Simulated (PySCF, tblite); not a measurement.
**C4H13NSeSi: geometry, infrared bands and NMR shifts**

Wanted: the infrared bands and NMR shifts of C4H13NSeSi (`CN(C)C[Si@@H](C)[SeH]`), by calculation.

Programs: tblite 0.8.0 and PySCF 2.14.0, with density-fitted response routines of our own. Each step states its level of theory. These are calculated values for one molecule in the gas phase, unless marked as measured. Atoms are numbered from 0 throughout.

### 1 The starting structure

20 atoms, charge 0, multiplicity 1; geometry from: force field or distance geometry start.

Bonds of the start (Å): C0–N1 1.47, N1–C2 1.46, N1–C3 1.45, C3–Si4 1.83, Si4–C5 1.88, Si4–Se6 2.29, C0–H7 1.12, C0–H8 1.11, C0–H9 1.10, C2–H10 1.11, C2–H11 1.10, C2–H12 1.14, C3–H13 1.11, C3–H14 1.11, Si4–H15 1.46, C5–H16 1.11, C5–H17 1.13, C5–H18 1.09, Se6–H19 1.56.

### 2 Geometry optimisation with GFN2-xTB

What the job is given:

```
{"job": {"kind": "relax", "xc": "GFN2-xTB", "basis": "xTB"}, "charge": 0, "multiplicity": 1}
C     -2.079900    -1.289500    -0.534000
N     -1.180700    -0.143700    -0.741000
C     -1.940000     1.016600    -0.285400
C     -0.085800    -0.420000     0.167000
Si     1.270900     0.812800     0.202800
C      2.673200    -0.060000     1.103800
Se     2.111700     1.325900    -1.861900
H     -1.940700    -1.595800     0.537000
H     -1.751200    -2.161000    -1.135200
H     -3.136900    -1.009600    -0.650600
H     -2.094200     1.766200    -1.082600
H     -1.476000     1.484500     0.594600
H     -2.967800     0.677000     0.071400
H     -0.477900    -0.545000     1.202500
H      0.337800    -1.399600    -0.120800
H      0.910900     2.059200     0.880700
H      2.300900    -0.156200     2.149000
H      2.714700    -1.079500     0.625400
H      3.620700     0.482900     1.066100
H      3.185200     0.245600    -2.192100
```

The run is started by

```
$ OMP_NUM_THREADS=1 python probes_run.py task.json out
```

The driver reads the jobs from task.json and runs them one after another.

Log:

```text
step      E/eV     max force
  0    -625.51751    1.762
  1    -625.73895    1.123
  2    -625.90611    0.784
  3    -625.97226    0.781
  4    -626.07655    0.990
  5    -626.14536    0.816
  6    -626.19477    0.440
  7    -626.22180    0.421
  8    -626.25060    0.441
  9    -626.27115    0.498
 10    -626.28715    0.370
 11    -626.29593    0.169
 12    -626.30015    0.157
 13    -626.30416    0.191
 14    -626.30859    0.188
 15    -626.31292    0.196
 16    -626.31736    0.232
 17    -626.32166    0.247
 18    -626.32570    0.200
 19    -626.32968    0.152
 20    -626.33329    0.132
 21    -626.33645    0.191
 22    -626.33981    0.212
 23    -626.34368    0.170
 24    -626.34821    0.212
 25    -626.35375    0.222
 26    -626.36086    0.228
 27    -626.36976    0.226
 28    -626.37936    0.192
 29    -626.38740    0.198
 30    -626.39320    0.190
 31    -626.39819    0.209
 32    -626.39905    0.333
 33    -626.40620    0.166
 34    -626.40929    0.124
 35    -626.41343    0.139
 36    -626.41557    0.140
 37    -626.41828    0.110
 38    -626.42005    0.105
 39    -626.42163    0.097
 40    -626.42301    0.106
 41    -626.42495    0.099
 42    -626.42644    0.087
 43    -626.42746    0.064
 44    -626.42832    0.076
 45    -626.42930    0.088
 46    -626.43065    0.120
 47    -626.43257    0.167
 48    -626.43498    0.181
 49    -626.43780    0.111
 50    -626.44023    0.102
 51    -626.44275    0.130
 52    -626.44534    0.155
 53    -626.44953    0.155
 54    -626.45268    0.157
 55    -626.45714    0.151
 56    -626.46095    0.200
 57    -626.46673    0.196
 58    -626.47191    0.175
 59    -626.47563    0.116
 60    -626.47716    0.226
 61    -626.47925    0.121
 62    -626.48047    0.083
 63    -626.48270    0.105
 64    -626.48450    0.123
 65    -626.48722    0.116
 66    -626.48938    0.112
 67    -626.49115    0.096
 68    -626.49259    0.089
 69    -626.49419    0.089
 70    -626.49550    0.118
 71    -626.49660    0.067
 72    -626.49760    0.066
 73    -626.49845    0.066
 74    -626.49928    0.070
 75    -626.50078    0.073
 76    -626.50289    0.112
 77    -626.50617    0.144
 78    -626.50996    0.132
 79    -626.51318    0.098
 80    -626.51540    0.111
 81    -626.51767    0.116
 82    -626.52054    0.126
 83    -626.52331    0.113
 84    -626.52556    0.091
 85    -626.52763    0.127
 86    -626.52997    0.147
 87    -626.53316    0.134
 88    -626.53679    0.115
 89    -626.53871    0.114
 90    -626.54110    0.117
 91    -626.54376    0.126
 92    -626.54626    0.128
 93    -626.54814    0.090
 94    -626.54937    0.076
 95    -626.55022    0.072
 96    -626.55098    0.061
 97    -626.55186    0.060
 98    -626.55307    0.079
 99    -626.55477    0.110
100    -626.55708    0.125
101    -626.55999    0.124
102    -626.56346    0.137
103    -626.56744    0.136
104    -626.57246    0.169
105    -626.57541    0.197
106    -626.58166    0.212
107    -626.58644    0.193
108    -626.59565    0.181
109    -626.60033    0.192
110    -626.60913    0.233
111    -626.61453    0.245
112    -626.62139    0.202
113    -626.60461    0.736
114    -626.63305    0.210
115    -626.63940    0.192
116    -626.64838    0.600
117    -626.65791    0.132
118    -626.66173    0.117
119    -626.66613    0.244
120    -626.66905    0.099
121    -626.67119    0.082
122    -626.67268    0.097
123    -626.67359    0.062
124    -626.67449    0.061
125    -626.67539    0.061
126    -626.67594    0.057
127    -626.67654    0.049
128    -626.67701    0.049
129    -626.67745    0.041
130    -626.67789    0.042
131    -626.67842    0.050
132    -626.67900    0.057
133    -626.67949    0.048
134    -626.67983    0.048
135    -626.68010    0.035
136    -626.68040    0.050
137    -626.68075    0.049
138    -626.68109    0.039
139    -626.68139    0.037
140    -626.68166    0.033
141    -626.68196    0.047
142    -626.68230    0.047
143    -626.68262    0.047
144    -626.68289    0.043
145    -626.68312    0.034
146    -626.68331    0.028
147    -626.68349    0.029
148    -626.68365    0.033
149    -626.68381    0.036
150    -626.68396    0.033
151    -626.68407    0.028
152    -626.68416    0.018
153    -626.68425    0.020
154    -626.68436    0.019
155    -626.68447    0.020
156    -626.68458    0.023
157    -626.68467    0.022
158    -626.68476    0.021
159    -626.68485    0.019
160    -626.68493    0.017
161    -626.68500    0.023
162    -626.68505    0.018
163    -626.68509    0.017
164    -626.68512    0.015
165    -626.68515    0.016
166    -626.68519    0.018
167    -626.68525    0.018
168    -626.68530    0.016
169    -626.68534    0.017
170    -626.68538    0.016
171    -626.68543    0.016
172    -626.68549    0.016
173    -626.68554    0.009
```

Relaxation path: (not every step is listed)

| step | energy from step 0 (eV) | largest force (eV/Å) |
| --- | --- | --- |
| 0 | 0.0000 | 1.7624 |
| 1 | -0.2214 | 1.1232 |
| 2 | -0.3886 | 0.7837 |
| 3 | -0.4547 | 0.7809 |
| 4 | -0.5590 | 0.9898 |
| 5 | -0.6278 | 0.8162 |
| 6 | -0.6773 | 0.4403 |
| 7 | -0.7043 | 0.4206 |
| 8 | -0.7331 | 0.4406 |
| 24 | -0.8307 | 0.2124 |
| 40 | -0.9055 | 0.1060 |
| 56 | -0.9434 | 0.1997 |
| 72 | -0.9801 | 0.0656 |
| 88 | -1.0193 | 0.1151 |
| 104 | -1.0549 | 0.1694 |
| 120 | -1.1515 | 0.0993 |
| 136 | -1.1629 | 0.0504 |
| 152 | -1.1667 | 0.0183 |
| 168 | -1.1678 | 0.0160 |
| 169 | -1.1678 | 0.0169 |
| 170 | -1.1679 | 0.0158 |
| 171 | -1.1679 | 0.0159 |
| 172 | -1.1680 | 0.0161 |
| 173 | -1.1680 | 0.0094 |

Distances of close pairs at the start and the end, largest changes first:

| bond | before (Å) | after (Å) | change (Å) |
| --- | --- | --- | --- |
| Se6–H19 | 1.558 | 1.449 | -0.110 |
| C3–Si4 | 1.833 | 1.912 | +0.078 |
| C5–H17 | 1.127 | 1.086 | -0.041 |
| C2–H12 | 1.140 | 1.101 | -0.039 |
| C5–H16 | 1.114 | 1.085 | -0.029 |
| C0–N1 | 1.471 | 1.449 | -0.022 |
| C0–H7 | 1.123 | 1.100 | -0.022 |
| C0–H8 | 1.109 | 1.089 | -0.019 |

The end geometry stands in the next job.

### 3 Vibrational analysis with GFN2-xTB

What the job is given:

```
{"job": {"kind": "ir", "xc": "GFN2-xTB", "basis": "xTB"}, "charge": 0, "multiplicity": 1}
C     -1.909080    -1.313046    -0.822442
N     -1.098843    -0.163855    -0.473386
C     -1.915634     1.019383    -0.308688
C     -0.266585    -0.393961     0.700555
Si     1.314890     0.653274     0.460881
C      2.897728    -0.233820     1.026063
Se     1.124735     0.813271    -1.806599
H     -2.629035    -1.574401    -0.032352
H     -1.259517    -2.167777    -1.006319
H     -2.457524    -1.096957    -1.738492
H     -2.452018     1.217012    -1.235570
H     -1.274149     1.873497    -0.094534
H     -2.644469     0.912623     0.509556
H     -0.802545    -0.179515     1.633879
H      0.011593    -1.448684     0.727997
H      1.240126     1.980065     1.092451
H      2.905652    -0.369728     2.102304
H      2.986751    -1.211643     0.561422
H      3.777545     0.341631     0.757868
H      2.445234     1.353311    -2.057631
```

Log:

```text
mode    cm-1     km/mol
  1      61.1      0.09
  2      74.7      0.95
  3     104.5      0.62
  4     107.2      0.14
  5     126.7      0.78
  6     183.6      7.44
  7     215.9      0.84
  8     226.7      0.45
  9     252.9      1.83
 10     309.9      4.24
 11     367.3     27.03
 12     386.4     12.70
 13     410.8     13.26
 14     445.3      4.62
 15     577.2    163.51
 16     603.9     65.79
 17     637.5     60.29
 18     713.6     69.18
 19     761.7     22.60
 20     791.2     92.08
 21     821.9    184.60
 22     835.9     86.77
 23     889.6     51.13
 24    1041.1      4.05
 25    1055.0     11.21
 26    1080.5      4.14
 27    1113.5      7.23
 28    1166.1      6.53
 29    1249.6     16.89
 30    1263.3      3.81
 31    1300.9      6.28
 32    1362.0     13.04
 33    1412.7      0.87
 34    1425.2      0.57
 35    1466.3      1.17
 36    1472.5      0.90
 37    1479.7      0.51
 38    1484.3      0.09
 39    1486.1      8.00
 40    1490.5      1.87
 41    1499.1      4.77
 42    2008.2    507.76
 43    2173.3    301.69
 44    2855.1     36.88
 45    2862.9     68.54
 46    2873.4    172.27
 47    2974.2     25.56
 48    3010.6     24.84
 49    3014.5     22.89
 50    3018.4     32.17
 51    3020.4     38.27
 52    3036.1     16.67
 53    3050.4     13.82
 54    3051.6     27.20
```

Which atoms move in the most intense modes:

| cm⁻¹ | km/mol | atoms |
| --- | --- | --- |
| 577 | 163.5 | H15 88 % |
| 714 | 69.2 | C3 33 %, C5 20 %, Si4 18 %, H13 11 % |
| 791 | 92.1 | C3 20 %, H13 18 %, H14 17 %, H16 13 % |
| 822 | 184.6 | H16 31 %, H17 15 %, C5 14 %, H18 12 % |
| 836 | 86.8 | H18 29 %, H17 28 %, C5 15 %, Si4 10 % |
| 2008 | 507.8 | H19 99 % |
| 2173 | 301.7 | H15 97 % |
| 2873 | 172.3 | H13 68 %, H7 19 % |

### 4 Shielding tensors: PBE0/pcSseg-1

The job, as its differences from that of step 3:

```diff
@@ -1,2 +1,2 @@
-{"job": {"kind": "ir", "xc": "GFN2-xTB", "basis": "xTB"}, "charge": 0, "multiplicity": 1}
+{"job": {"kind": "nmr", "xc": "PBE0", "basis": "pcSseg-1"}, "charge": 0, "multiplicity": 1}
 C     -1.909080    -1.313046    -0.822442
```

Level: GIAO PBE0/pcSseg-1 NMR shielding, non-relativistic, gas phase.

Log:

```text
coarse grid: 71720 points
cycle   1  E = -2905.0489194537  dE = -4.907e-01  |g| = 7.643e-01  |ddm| = 3.963e+00
cycle   2  E = -2905.0482628545  dE =  6.566e-04  |g| = 5.455e-01  |ddm| = 9.707e-01
cycle   3  E = -2905.1019937656  dE = -5.373e-02  |g| = 1.633e-01  |ddm| = 6.568e-01
cycle   4  E = -2905.1082273477  dE = -6.234e-03  |g| = 4.818e-02  |ddm| = 1.916e-01
cycle   5  E = -2905.1086401824  dE = -4.128e-04  |g| = 1.270e-02  |ddm| = 4.732e-02
cycle   6  E = -2905.1086734020  dE = -3.322e-05  |g| = 1.408e-03  |ddm| = 1.089e-02
cycle   7  E = -2905.1086737821  dE = -3.801e-07  |g| = 6.182e-04  |ddm| = 2.338e-03
final grid: 150664 points
cycle   8  E = -2905.1087219181  dE = -2.633e-08  |g| = 7.791e-04  |ddm| = 2.602e-03
cycle   9  E = -2905.1087218063  dE =  1.119e-07  |g| = 1.028e-03  |ddm| = 2.122e-03
cycle  10  E = -2905.1087220856  dE = -2.793e-07  |g| = 9.775e-05  |ddm| = 1.206e-03
cycle  11  E = -2905.1087220875  dE = -1.889e-09  |g| = 1.277e-05  |ddm| = 8.298e-05
cycle  12  E = -2905.1087220875  dE = -3.001e-11  |g| = 5.071e-06  |ddm| = 2.069e-05
converged SCF energy = -2905.1087220875

GIAO shielding tensors (ppm)
atom      isotropic    diamagn.    paramagn.     s11        s22        s33       span
  0 C      135.062     246.351    -111.289    105.499    114.532    185.154     79.655
  1 N      219.542     324.242    -104.701    193.589    217.590    247.446     53.857
  2 C      138.100     248.432    -110.332    108.606    124.103    181.591     72.986
  3 C      139.826     254.080    -114.254    116.941    118.940    183.597     66.655
  4 Si     335.855     880.741    -544.886    278.083    338.952    390.530    112.447
  5 C      185.202     253.304     -68.102    176.987    184.893    193.724     16.737
  6 Se    2208.997    3002.118    -793.121   2023.232   2055.075   2548.685    525.452
  7 H       29.610      29.852      -0.241     26.063     26.475     36.292     10.229
  8 H       29.243      31.146      -1.904     24.465     27.415     35.848     11.383
  9 H       29.279      30.234      -0.954     24.887     26.353     36.598     11.710
 10 H       29.428      30.901      -1.474     25.012     26.825     36.446     11.433
 11 H       29.208      31.553      -2.346     24.076     29.277     34.269     10.193
 12 H       30.070      30.629      -0.559     26.598     27.098     36.514      9.916
 13 H       30.009      33.245      -3.237     26.352     28.815     34.860      8.508
 14 H       30.027      34.696      -4.669     24.947     29.588     35.546     10.600
 15 H       26.166      29.859      -3.693     22.619     24.091     31.787      9.168
 16 H       31.465      29.774       1.691     26.525     28.252     39.618     13.093
 17 H       31.388      31.367       0.021     26.974     29.906     37.284     10.309
 18 H       31.155      28.563       2.592     26.111     29.074     38.279     12.167
 19 H       31.985      31.009       0.976     21.860     25.476     48.619     26.759
```

Wall time 46 s (1 thread of Arm Neoverse V2, shared host); peak memory 0.97 GiB.

The references, computed at this level on geometries of the same kind, shield at (ppm): ¹H TMS 31.72, ¹³C TMS 186.9, ²⁹Si TMS 349.2, ¹⁵N NH3 267.7, ⁷⁷Se Me2Se 1758. Their shielding less the atom's gives the shift. The references are single molecules in the gas phase, so shifts against H2O, NH3, PH3, H3PO4 or CFCl3 are not on the usual liquid scales and can be off by tens of ppm. Atoms listed in one row are averaged.

| atoms | environment | σ (ppm) | δ (ppm) |
| --- | --- | --- | --- |
| C0, C2 | methyl carbon bonded to N | 136.6 | 50.3 |
| C3 | sp3 CH2 bonded to N and Si | 139.8 | 47.1 |
| C5 | methyl carbon bonded to Si | 185.2 | 1.7 |
| H15 | hydrogen on a silicon bonded to 2 C, Se | 26.17 | 5.55 |
| H7, H8, H9, H10, H11, H12 | hydrogen on a methyl carbon bonded to N | 29.47 | 2.24 |
| H13 | hydrogen on an sp3 CH2 bonded to N and Si | 30.01 | 1.71 |
| H14 | hydrogen on an sp3 CH2 bonded to N and Si | 30.03 | 1.69 |
| H16, H17, H18 | hydrogen on a methyl carbon bonded to Si | 31.34 | 0.38 |
| H19 | hydrogen on a selenium bonded to Si | 31.99 | -0.27 |
| N1 | amine nitrogen | 219.5 | 48.2 |
| Si4 | silicon bonded to 2 C, Se, H | 335.9 | 13.3 |
| Se6 | selenium bonded to Si, H | 2209 | -451 |

The run also stored atomic charges by several schemes (e):

| atoms | Mulliken | IAO | Hirshfeld | ESP fit |
| --- | --- | --- | --- | --- |
| C0, C2 | -0.09 | -0.30 | -0.07 | -0.32 |
| N1 | -0.63 | -0.24 | -0.07 | 0.08 |
| C3 | -0.31 | -0.43 | -0.12 | -0.18 |
| Si4 | 0.76 | 0.78 | 0.33 | 0.41 |
| C5 | -0.62 | -0.72 | -0.21 | -0.60 |
| Se6 | -0.39 | -0.21 | -0.11 | -0.42 |

Mayer bond orders: C0–N1 0.97, N1–C2 0.96, N1–C3 0.94, C3–Si4 0.89, Si4–C5 0.97, Si4–Se6 1.00.

### 5 What came out

| quantity | value |
| --- | --- |
| strongest single infrared mode (GFN2-xTB) | 2008 cm⁻¹, 508 km/mol |
| zero-point energy (GFN2-xTB) | 101.1 kcal/mol |
| ¹³C shifts against TMS (PBE0/pcSseg-1, means over atoms taken as alike) | 50.3, 47.1, 1.7 ppm |
| ¹H shifts against TMS (PBE0/pcSseg-1, means over atoms taken as alike) | 5.55, 2.24, 1.71, 1.69, 0.38, -0.27 ppm |
| ¹⁵N shifts against NH3 (PBE0/pcSseg-1) | 48.2 ppm |
| ²⁹Si shifts against TMS (PBE0/pcSseg-1) | 13.3 ppm |
| ⁷⁷Se shifts against Me2Se (PBE0/pcSseg-1) | -451 ppm |

In words: Over 173 steps the energy fell by 1.168 eV; of the close pairs, Se6–H19 changed most, 1.558 to 1.449 Å. No mode is imaginary among the 54: a minimum at this level. The strongest single mode, at 2008 cm⁻¹, moves mainly H19. GFN2-xTB is a fitted tight-binding method: band positions and strengths are rough. Its intensities can rank the bands wrongly. At PBE0/pcSseg-1: Shielding is most anisotropic at Se6 (span 525 ppm, paramagnetic term -793 ppm). Spin-orbit coupling is left out, which matters for shieldings and couplings at and beside the heavy atoms.
